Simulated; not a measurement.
# LiF: LDA, GGA and meta-GGA on one cell, part 2 of 2

How much do pressure and electronic structure of LiF hang on the functional? The cell is held and solved under LDA, PBEsol, r²SCAN. Some runs scale the volume too.

Several functionals; a cell built from a prototype (zincblende type), not taken from measurement. Earlier steps stand in the parts before.

## Step 6: PBEsol, LAPW

input.yaml

```yaml
crystal:
  lattice:
    - [0.0, 2.1825652598, 2.1825652598]
    - [2.1825652598, 0.0, 2.1825652598]
    - [2.1825652598, 2.1825652598, 0.0]
  atoms:
    - { symbol: Li, position: [0.0, 0.0, 0.0] }
    - { symbol: F, position: [0.25, 0.25, 0.25] }
kpoints:
  mp_grid: { grid: [16, 16, 16] }
  band_path:
    path:
      - [0.0, 0.0, 0.0]
      - [-0.5, -0.5, 0.0]
      - [-0.375, -0.375, 0.25]
      - [-0.375, 0.0, 0.375]
      - [0.0, 0.0, 0.0]
      - [0.0, 0.0, 0.5]
      - [-0.5, -0.25, 0.25]
      - [-0.5, -0.5, 0.0]
    npoints: 5
scf:
  occupations: { method: fermi_dirac, width: 0.03 }
hamiltonian:
  xc: pbesol
  pseudopotentials: { kind: all_electron, lapw: { basis_error: 0.0005 } }
output:
  forces: true
  stress: true
  eigenvalues: true
```

Started as:

```console
$ dft run input.yaml --threads 1 --pin off --max-ram 2048MiB --backend cpu --events-out ev --progress --plain --runs-dir out
```

What it wrote (excerpt; [...] marks lines left out):

```text
LAPW: plane waves up to 9.585 Å⁻¹, error target 5.0e-4 eV per atom; small_component_spin mean_spin; Li in spheres of 0.851 Å, 3 of its electrons in bands, Dirac shells []; F in spheres of 1.039 Å, 7 of its electrons in bands, Dirac shells []
[...]
Pseudopotentials: kind: all_electron
Pseudopotential: Li, LAPW, valence charge 3, Koelling and Harmon's equation, gaussian nucleus
Pseudopotential: F, LAPW, valence charge 7, Koelling and Harmon's equation, gaussian nucleus
Functional definition: PBEsol
[...]
Crystal: 2 atoms, lattice volume = 20.794 Å³
Basis set: ecut = 350.0215267877231 eV, 331 PW (Γ), exchange–correlation at level 2
Bands: 9, of which v1, the nominal top of the filled ones, is band 5 counted from 1 (4 counted from 0)
Symmetry: 24 space group operations
Space group: F-43m (ITA 216), of the structure as read, at distance tolerance 2.7e-5 Å
[...]
the basis was enlarged: its passes take 114.4 KiB over the memory plan, 1 of 1 planned eigensolver slots
[...]
SCF iter   6: F=-2916.919348 eV  HF=-2916.919348 eV  |F-HF|=6.98e-8  |Δ(HF+E_count)|=   2.35e-5  Δρ=1.60e-5  dr2=6.97e-8  ethr=1.35e-7  ⟨swp⟩=2.9  Hψ=3463  notcnv=0
[...]
NSCF: frozen V_eff on 36 k-points
SCF converged after 6 iterations
Free energy (F): -2916.919348 eV
[...]
E sigma→0 (E₀):  -2916.919348 eV
Fermi energy:    2.443337 eV
[...]
--- Forces (eV/Å), atoms counted from 1 ---
  atom   1  Li     0.00000000    -0.00000000    -0.00000000
  atom   2  F     -0.00000000     0.00000000     0.00000000
[...]
--- Stress (GPa, compression-positive) ---
       -1.966710      -0.000000       0.000000
       -0.000000      -1.966710       0.000000
        0.000000       0.000000      -1.966710
  P = ⅓ Tr σ = -1.9667 GPa (-19.667 kbar)
--- Band table (eV; the first three rows and the last of 145) ---
  k-point 0: bands = ["-41.1797", "-20.4857", "-1.3546", "-1.3546", "-1.3546", "6.1182", "17.5917", "17.5917", "17.5917"]
[...]
```

Wall time 20 s (1 thread, shared host).

Result: pressure -1.97 GPa; gap 7.47 eV, direct at Γ.

## Step 7: PBEsol, PAW

Changes to input.yaml since step 6:

```diff
@@ -25,3 +25,3 @@
   xc: pbesol
-  pseudopotentials: { kind: all_electron, lapw: { basis_error: 0.0005 } }
+  pseudopotentials: { kind: paw }
 output:
@@ -30 +30,6 @@
   eigenvalues: true
+  efg: { contact_densities: true }
+  write_density: true
+  write_potential: true
+  elf: true
+  volumetric_format: npy
```

Started as:

```console
$ dft run input.yaml --threads 1 --pin off --max-ram 2048MiB --backend cpu --events-out ev --progress --plain --runs-dir out
```

What it wrote (excerpt; [...] marks lines left out):

```text
[...]
[... 4 set-up lines as earlier in the session ...]
[...]
Crystal: 2 atoms, lattice volume = 20.794 Å³
Basis set: ecut = 420 eV, 411 PW (Γ), exchange–correlation on 48×48×48 points (8 copies of the dense FFT grid, shifted against one another)
Bands: 9, of which v1, the nominal top of the filled ones, is band 5 counted from 1 (4 counted from 0)
[... 2 set-up lines as earlier in the session ...]
k-points: 145 of 4096 (time reversal used)
[...]
SCF iter   1: F=—  HF=-1006.492984 eV  |F-HF|=—  |Δ(HF+E_count)|=         —  Δρ=1.24e-2  dr2=1.96e-2  ethr=1.77e-3  ⟨swp⟩=5.8  Hψ=8197  notcnv=0
[...]
E sigma→0 (E₀):  -1006.486530 eV
Fermi energy:    2.548267 eV
[...]
--- Forces (eV/Å), atoms counted from 1 ---
  atom   1  Li     0.00000000    -0.00000000     0.00000000
  atom   2  F      0.00000000    -0.00000000    -0.00000000
[...]
--- Stress (GPa, compression-positive) ---
       -1.876596       0.000000      -0.000000
       -0.000000      -1.876596       0.000000
       -0.000000       0.000000      -1.876596
  P = ⅓ Tr σ = -1.8766 GPa (-18.766 kbar)
--- PAW observables at the nuclei: V_zz in 10²¹ V/m², potentials from the cell's mean, atoms counted from 1 ---
  atom   1  Li V_zz =    +0.000000   η = 0.0000   by run symmetry: forbidden
            electrostatic potential = -164.732614 V   contact ρ = 93.035481 e/Å³
  atom   2  F  V_zz =    -0.000000   η = 0.0000   by run symmetry: forbidden
            electrostatic potential = -732.805858 V   contact ρ = 3107.908869 e/Å³
--- Band table (eV; the first three rows and the last of 145) ---
  k-point 0: bands = ["-41.0663", "-20.3894", "-1.2551", "-1.2551", "-1.2551", "6.2283", "17.7001", "17.7001", "17.7001"]
[...]
```

Run time: 5.6 s. Hardware: 1 thread, shared host.

In short: pressure -1.88 GPa; gap 7.48 eV, direct at Γ.

## Step 8: r²SCAN, LAPW

Changes to input.yaml since step 7:

```diff
@@ -24,4 +24,4 @@
 hamiltonian:
-  xc: pbesol
-  pseudopotentials: { kind: paw }
+  xc: r2scan
+  pseudopotentials: { kind: all_electron, lapw: { basis_error: 0.0005 } }
 output:
@@ -30,6 +30 @@
   eigenvalues: true
-  efg: { contact_densities: true }
-  write_density: true
-  write_potential: true
-  elf: true
-  volumetric_format: npy
```

Started as:

```console
$ dft run input.yaml --threads 1 --pin off --max-ram 2048MiB --backend cpu --events-out ev --progress --plain --runs-dir out
```

What it wrote (excerpt; [...] marks lines left out):

```text
LAPW: plane waves up to 9.622 Å⁻¹, error target 5.0e-4 eV per atom; small_component_spin mean_spin; Li in spheres of 0.854 Å, 3 of its electrons in bands, Dirac shells []; F in spheres of 1.036 Å, 7 of its electrons in bands, Dirac shells []
[...]
[... 3 set-up lines as earlier in the session ...]
Functional definition: r2SCAN
[...]
Crystal: 2 atoms, lattice volume = 20.794 Å³
Basis set: ecut = 352.72471237130094 eV, 331 PW (Γ), exchange–correlation at level 3
Bands: 9, of which v1, the nominal top of the filled ones, is band 5 counted from 1 (4 counted from 0)
[... 2 set-up lines as earlier in the session ...]
[...]
the basis was enlarged: its passes take 303.0 KiB over the memory plan, 1 of 1 planned eigensolver slots
[...]
SCF iter   6: F=-2928.697729 eV  HF=-2928.697729 eV  |F-HF|=6.17e-9  |Δ(HF+E_count)|=   5.97e-6  Δρ=1.28e-5  dr2=4.33e-8  dr2_τ=5.91e-10  ethr=1.77e-7  ⟨swp⟩=2.0  Hψ=3335  notcnv=0
[...]
NSCF: frozen V_eff on 36 k-points
SCF converged after 6 iterations
Free energy (F): -2928.697729 eV
[...]
E sigma→0 (E₀):  -2928.697729 eV
Fermi energy:    2.338378 eV
[...]
--- Forces (eV/Å), atoms counted from 1 ---
  atom   1  Li     0.00000000    -0.00000000     0.00000000
  atom   2  F     -0.00000000     0.00000000     0.00000000
[...]
--- Stress (GPa, compression-positive) ---
       -2.762335      -0.000000      -0.000000
       -0.000000      -2.762335       0.000000
       -0.000000       0.000000      -2.762335
  P = ⅓ Tr σ = -2.7623 GPa (-27.623 kbar)
--- Band table (eV; the first three rows and the last of 145) ---
  k-point 0: bands = ["-43.3587", "-22.2998", "-1.9074", "-1.9074", "-1.9074", "6.4592", "18.5783", "18.5783", "18.5783"]
[...]
```

It took 21 s on 1 thread, shared host.

Result: pressure -2.76 GPa; gap 8.37 eV, direct at Γ.

## Step 9: r²SCAN, PAW

Changes to input.yaml since step 8:

```diff
@@ -25,3 +25,3 @@
   xc: r2scan
-  pseudopotentials: { kind: all_electron, lapw: { basis_error: 0.0005 } }
+  pseudopotentials: { kind: paw }
 output:
@@ -30 +30,2 @@
   eigenvalues: true
+  efg: { contact_densities: true }
```

Started as:

```console
$ dft run input.yaml --threads 1 --pin off --max-ram 2048MiB --backend cpu --events-out ev --progress --plain --runs-dir out
```

What it wrote (excerpt; [...] marks lines left out):

```text
[...]
[... 1 set-up line as earlier in the session ...]
Pseudopotential: Li, paw, valence charge 3, recommended cutoff 500 eV (meta_gga)
Pseudopotential: F, paw, valence charge 7, recommended cutoff 500 eV (meta_gga)
[... 1 set-up line as earlier in the session ...]
[...]
Crystal: 2 atoms, lattice volume = 20.794 Å³
Basis set: ecut = 500 eV, 531 PW (Γ), exchange–correlation on 96×96×96 points (64 copies of the dense FFT grid, shifted against one another)
Bands: 9, of which v1, the nominal top of the filled ones, is band 5 counted from 1 (4 counted from 0)
[... 2 set-up lines as earlier in the session ...]
k-points: 145 of 4096 (time reversal used)
[...]
SCF iter   1: F=—  HF=-1018.190050 eV  |F-HF|=—  |Δ(HF+E_count)|=         —  Δρ=6.79e-3  dr2=8.48e-3  dr2_τ=3.17e-2  ethr=1.77e-3  ⟨swp⟩=6.0  Hψ=8416  notcnv=0
[...]
E sigma→0 (E₀):  -1018.234857 eV
Fermi energy:    2.439183 eV
[...]
--- Forces (eV/Å), atoms counted from 1 ---
  atom   1  Li     0.00000000    -0.00000000    -0.00000000
  atom   2  F      0.00000000    -0.00000000     0.00000000
[...]
--- Stress (GPa, compression-positive) ---
       -2.720321       0.000000      -0.000000
       -0.000000      -2.720321       0.000000
       -0.000000       0.000000      -2.720321
  P = ⅓ Tr σ = -2.7203 GPa (-27.203 kbar)
--- PAW observables at the nuclei: V_zz in 10²¹ V/m², potentials from the cell's mean, atoms counted from 1 ---
  atom   1  Li V_zz =    +0.000000   η = 0.0000   by run symmetry: forbidden
            electrostatic potential = -165.591478 V   contact ρ = 94.126814 e/Å³
  atom   2  F  V_zz =    +0.000000   η = 0.0000   by run symmetry: forbidden
            electrostatic potential = -733.448876 V   contact ρ = 3118.699693 e/Å³
--- Band table (eV; the first three rows and the last of 145) ---
  k-point 0: bands = ["-43.2493", "-22.1983", "-1.8067", "-1.8067", "-1.8067", "6.5603", "18.6679", "18.6679", "18.6679"]
[...]
```

It took 9 s on 1 thread, shared host.

In short: pressure -2.72 GPa; gap 8.37 eV, direct at Γ.

## Step 10: Functionals side by side

| run | pressure (GPa) | gap on the k mesh (eV) | SCF cycles, all passes |
| --- | --- | --- | --- |
| LDA, LAPW | -5.67 | 7.32 | 6 |
| LDA, PAW | -5.76 | 7.34 | 6 |
| LDA, LAPW, volume × 0.96 | -3.89 | 7.54 | 6 |
| LDA, PAW, volume × 0.96 | -3.99 | 7.55 | 6 |
| PBEsol, LAPW | -1.97 | 7.47 | 6 |
| PBEsol, PAW | -1.88 | 7.48 | 6 |
| r²SCAN, LAPW | -2.76 | 8.37 | 6 |
| r²SCAN, PAW | -2.72 | 8.37 | 6 |

Highest filled and lowest empty level at the labelled points (eV from each run's valence-band top):

```
point  LDA top  LDA bottom  r²SCAN top  r²SCAN bottom  PBEsol top  PBEsol bottom
    Γ     0.00        7.32        0.00           8.37        0.00           7.47
    X    -0.77       10.01       -0.73          11.22       -0.75          10.25
    U    -0.60       11.16       -0.57          12.36       -0.58          11.39
    K    -0.60       11.16       -0.57          12.36       -0.58          11.39
    Γ     0.00        7.32        0.00           8.37        0.00           7.47
    L    -0.25       11.27       -0.24          12.52       -0.24          11.48
    W    -0.75       11.47       -0.73          12.66       -0.74          11.70
    X    -0.77       10.01       -0.73          11.22       -0.75          10.25
```

## Step 11: What came out

This closing draws on all 2 parts.

| quantity | value |
| --- | --- |
| pressure, LDA (LAPW) | -5.67 GPa |
| pressure, r²SCAN (LAPW) | -2.76 GPa |
| pressure, PBEsol (LAPW) | -1.97 GPa |
| pressure, LDA, LAPW, volume × 0.96 | -3.89 GPa |
| gap, LDA | 7.32 eV |
| gap, r²SCAN | 8.37 eV |
| gap, PBEsol | 7.47 eV |

In words: LAPW pressures run LDA (-5.7 GPa) < r²SCAN (-2.8 GPa) < PBEsol (-2.0 GPa); a lower pressure means a smaller equilibrium volume. Gaps: LDA 7.32, PBEsol 7.47, r²SCAN 8.37 eV. These are Kohn-Sham gaps; semilocal ones mostly lie below the measured gap. Over the pairs set side by side here (LDA, LDA, PBEsol, r²SCAN), PAW stays within 0.11 GPa of LAPW.
